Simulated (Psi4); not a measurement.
**GeH3 (SMILES [GeH3]): UHF/def2-TZVPP**

What is the energy change on altering one bond length of GeH3 at UHF/def2-TZVPP? Input form: a Python script.

Program for the calculation: Psi4 1.11.

3 further runs of the same task are left out: 3 set aside as unsound or not needed.

## 1. The system as given

GeH3 has 4 atoms, charge 0, and is taken as a doublet. SMILES: `[GeH3]`. The coordinates come from a PBE0-D4/def2-TZVP relaxation.

Bond lengths: Ge1–H2 1.539 Å, Ge1–H3 1.539 Å, Ge1–H4 1.539 Å. Angles: H2–Ge1–H3 111.1°, H2–Ge1–H4 111.1°, H3–Ge1–H4 111.1°.

## 2. A single-point energy at UHF/def2-TZVPP

Input file job.py:

```python
import psi4

psi4.set_memory(1600000000)
psi4.set_num_threads(1)
psi4.core.set_output_file('run.log', False)

m = psi4.geometry("""
0 2
Ge
H 1 1.539089
H 1 1.539135 2 111.11836
H 1 1.539106 2 111.11762 3 124.27885
symmetry c1
""")

psi4.set_options(dict(reference='uhf', puream=True, e_convergence=1e-09, d_convergence=1e-08, scf_type='pk', maxiter=100))

E, wfn = psi4.energy("scf/def2-TZVPP", return_wfn=True)
psi4.oeprop(wfn, "QUADRUPOLE", "DIPOLE", "MULLIKEN_CHARGES")
print('E =', round(E, 9))
for k, v in sorted(psi4.core.scalar_variables().items()):
    print(f'{k:45s} {v:18.10f}')
```

Run with:

```console
$ python job.py
```

run.log:

```text
[...]
  Running in c1 symmetry.
[...]
  Nuclear repulsion =   33.632093081797727
[...]
  Multiplicity = 2
[...]
  Nalpha       = 18
  Nbeta        = 17
[...]
    Number of basis functions: 90
[...]
   @UHF iter   1: -2075.78816300510744   -2.88344e+00   3.04600e-02 DIIS/ADIIS
[...]
   @UHF iter  13: -2077.06889122518987    4.54747e-13   3.14268e-09 DIIS
[...]
   @S^2 Observed:                7.548424835E-01
[...]
    Orbital Energies [Eh]
    ---------------------
    Alpha Occupied:
       1A   -405.233936     2A    -52.141586     3A    -46.231310
       4A    -46.228081     5A    -46.228081     6A     -7.186670
       7A     -5.166565     8A     -5.158852     9A     -5.158852
      10A     -1.634819    11A     -1.634081    12A     -1.634080
      13A     -1.630014    14A     -1.630013    15A     -0.736486
      16A     -0.480170    17A     -0.480166    18A     -0.330116
    Alpha Virtual:
      19A      0.143900    20A      0.154952    21A      0.154953
      22A      0.252413    23A      0.286288    24A      0.286289
      25A      0.301886    26A      0.301886    27A      0.415656
[...]
  @UHF Final Energy: -2077.06889122518987
   => Energetics <=
    Nuclear Repulsion Energy =             33.6320930817977271
    One-Electron Energy =               -2963.9917561235497487
    Two-Electron Energy =                 853.2907718165618007
    Total Energy =                      -2077.0688912251898728
  UHF NO Occupations:
  HONO-2 :   16  A 1.9997328
  HONO-1 :   17  A 1.9981769
[...]
 Multipole Moments:
 ------------------------------------------------------------------------------------
     Multipole            Electronic (a.u.)      Nuclear  (a.u.)        Total (a.u.)
 ------------------------------------------------------------------------------------
 L = 1.  Multiply by 2.5417464519 to convert [e a0] to [Debye]
 Dipole X            :         -1.2389582            1.2141436           -0.0248146
 Dipole Y            :         -0.6549389            0.6418070           -0.0131318
 Dipole Z            :         -0.4490791            0.4400998           -0.0089793
 Magnitude           :                                                    0.0294760
 L = 2.  Multiply by 1.3450342976 to convert [e a0^2] to [Debye ang]
 Quadrupole XX       :        -20.3003327            4.9246455          -15.3756872
 Quadrupole XY       :          3.4377109           -3.4795220           -0.0418111
[...]
  Mulliken Charges: (a.u.)
   Center  Symbol    Alpha    Beta     Spin     Total
       1    GE    16.39954 15.42268  0.97686  0.17778
       2     H     0.53348  0.52577  0.00771 -0.05926
       3     H     0.53349  0.52578  0.00771 -0.05927
       4     H     0.53349  0.52577  0.00771 -0.05926
   Total alpha = 18.00000, Total beta = 17.00000, Total charge =  0.00000
```

Standard output:

```text
E = -2077.068891225
CURRENT ENERGY                                  -2077.0688912252
CURRENT REFERENCE ENERGY                        -2077.0688912252
DD SOLVATION ENERGY                                 0.0000000000
HF KINETIC ENERGY                                2076.9885189339
HF POTENTIAL ENERGY                             -4154.0574101591
HF TOTAL ENERGY                                 -2077.0688912252
HF VIRIAL RATIO                                     2.0000386966
NUCLEAR REPULSION ENERGY                           33.6320930818
ONE-ELECTRON ENERGY                             -2963.9917561235
PCM POLARIZATION ENERGY                             0.0000000000
PE ENERGY                                           0.0000000000
SCF ITERATION ENERGY                            -2077.0688912252
SCF ITERATIONS                                     13.0000000000
SCF TOTAL ENERGY                                -2077.0688912252
TWO-ELECTRON ENERGY                               853.2907718166
```

Run time: 2.5 s. Hardware: 1 thread of Intel Xeon 6975P-C (Granite Rapids), shared host; peak memory 0.35 GiB.

## 3. The distorted shape: energy and gradient at UHF/def2-TZVPP

Input file geh3.xyz:

```xyz
4
GeH3
Ge     0.304821    -0.323639    -0.171480
H      1.145221    -0.088139     1.096220
H     -0.792579    -1.373639     0.077820
H     -0.386800     1.192200    -0.768800
```

Input file job.py:

```python
import psi4

psi4.set_memory('1600 MB')
psi4.set_num_threads(1)
psi4.core.set_output_file('psi4.out', False)

with open('geh3.xyz') as f:
    atoms = ''.join(f.readlines()[2:])
molecule = psi4.geometry('0 2\n' + atoms + 'symmetry c1')

psi4.set_options({
    'basis': 'def2-TZVPP',
    'reference': 'uhf',
    'puream': True,
    'e_convergence': 1e-09,
    'd_convergence': 1e-08,
    'scf_type': 'pk',
    'maxiter': 100,
})

result, w = psi4.gradient('hf', molecule=molecule, return_wfn=True)
psi4.oeprop(w, 'MULLIKEN_CHARGES', 'WIBERG_LOWDIN_INDICES', 'LOWDIN_CHARGES')
print('gradient / Eh bohr^-1')
print(result.np.round(6))
print(f'energy = {w.energy():.10f} Eh')
```

Run with:

```console
$ python job.py
```

psi4.out:

```text
[...]
  Running in c1 symmetry.
[...]
  Nuclear repulsion =   32.167327844670794
[...]
  Multiplicity = 2
[...]
  Nalpha       = 18
  Nbeta        = 17
[...]
    Number of basis functions: 90
[...]
   @UHF iter   1: -2075.73730389402863   -2.96677e+00   3.05445e-02 DIIS/ADIIS
[...]
   @UHF iter  15: -2077.05573007763905   -5.91172e-12   4.72044e-09 DIIS
[...]
   @S^2 Observed:                7.545060856E-01
[...]
    Orbital Energies [Eh]
    ---------------------
    Alpha Occupied:
       1A   -405.245401     2A    -52.151850     3A    -46.241493
       4A    -46.238644     5A    -46.238254     6A     -7.196145
       7A     -5.175824     8A     -5.168100     9A     -5.168082
      10A     -1.644283    11A     -1.643253    12A     -1.642951
      13A     -1.639865    14A     -1.638969    15A     -0.725890
      16A     -0.486050    17A     -0.453832    18A     -0.333351
    Alpha Virtual:
      19A      0.117197    20A      0.148899    21A      0.153486
      22A      0.253242    23A      0.285387    24A      0.285662
      25A      0.299099    26A      0.304523    27A      0.412555
[...]
  @UHF Final Energy: -2077.05573007763905
   => Energetics <=
    Nuclear Repulsion Energy =             32.1673278446707940
    One-Electron Energy =               -2960.8292500895267949
    Two-Electron Energy =                 851.6061921672169319
    Total Energy =                      -2077.0557300776390548
  UHF NO Occupations:
  HONO-2 :   16  A 1.9997852
  HONO-1 :   17  A 1.9982363
[...]
 Multipole Moments:
 ------------------------------------------------------------------------------------
     Multipole            Electronic (a.u.)      Nuclear  (a.u.)        Total (a.u.)
 ------------------------------------------------------------------------------------
 L = 1.  Multiply by 2.5417464519 to convert [e a0] to [Debye]
 Dipole X            :          1.0520449           -0.9708335            0.0812114
 Dipole Y            :         -0.8821427            0.7177612           -0.1643815
 Dipole Z            :         -0.8882006            0.9412148            0.0530142
 Magnitude           :                                                    0.1908588
[...]
  -Total Gradient:
     Atom            X                  Y                   Z
    ------   -----------------  -----------------  -----------------
       1        0.017091241490    -0.039884055888     0.017851862940
       2        0.001514552610    -0.001270657424     0.000637393868
       3        0.000330766371    -0.002060104530     0.000023691880
       4       -0.018936560470     0.043214817842    -0.018512948688
[...]
  Mulliken Charges: (a.u.)
   Center  Symbol    Alpha    Beta     Spin     Total
       1    GE    16.36550 15.43073  0.93478  0.20377
       2     H     0.53532  0.51638  0.01894 -0.05169
       3     H     0.53532  0.51638  0.01894 -0.05170
       4     H     0.56386  0.53652  0.02734 -0.10038
   Total alpha = 18.00000, Total beta = 17.00000, Total charge =  0.00000
  Lowdin Charges: (a.u.)
   Center  Symbol    Alpha    Beta     Spin     Total
       1    GE    16.21591 15.29991  0.91600  0.48419
       2     H     0.60048  0.57207  0.02841 -0.17255
[...]
```

The script printed:

```text
gradient / Eh bohr^-1
[[ 1.7091e-02 -3.9884e-02  1.7852e-02]
 [ 1.5150e-03 -1.2710e-03  6.3700e-04]
 [ 3.3100e-04 -2.0600e-03  2.4000e-05]
 [-1.8937e-02  4.3215e-02 -1.8513e-02]]
energy = -2077.0557300776 Eh
```

Run time: 5.1 s. Hardware: 1 thread of Intel Xeon 6975P-C (Granite Rapids), shared host; peak memory 0.35 GiB.

## 4. What came out

Level: UHF/def2-TZVPP.

| quantity | value |
| --- | --- |
| first shape: total energy | -2077.06889 Eh |
| first shape: dipole moment | 0.07 D |
| first shape: HOMO energy (highest over α and β) | -8.98 eV |
| first shape: LUMO energy (lowest over α and β) | 1.09 eV |
| first shape: ⟨S²⟩ | 0.755 |
| distorted shape: total energy | -2077.05573 Eh |
| distorted shape: dipole moment | 0.49 D |
| distorted shape: HOMO energy (highest over α and β) | -9.07 eV |
| distorted shape: LUMO energy (lowest over α and β) | 0.93 eV |
| distorted shape: ⟨S²⟩ | 0.755 |
| distorted shape: largest force on an atom | 2.606 eV/Å |
| energy change with the Ge1–H4 bond stretched from 1.539 to 1.770 Å | 0.358 eV |

**Reading.** With the Ge1–H4 bond stretched from 1.539 to 1.770 Å the energy rises by 0.36 eV (8.3 kcal/mol). The first shape isn't relaxed at this level, so the change isn't measured from a minimum. Mulliken charges (first shape) run from -0.06 on H3 to +0.18 on Ge1. Mulliken charges (distorted shape) run from -0.10 on H4 to +0.20 on Ge1; they depend strongly on the basis.
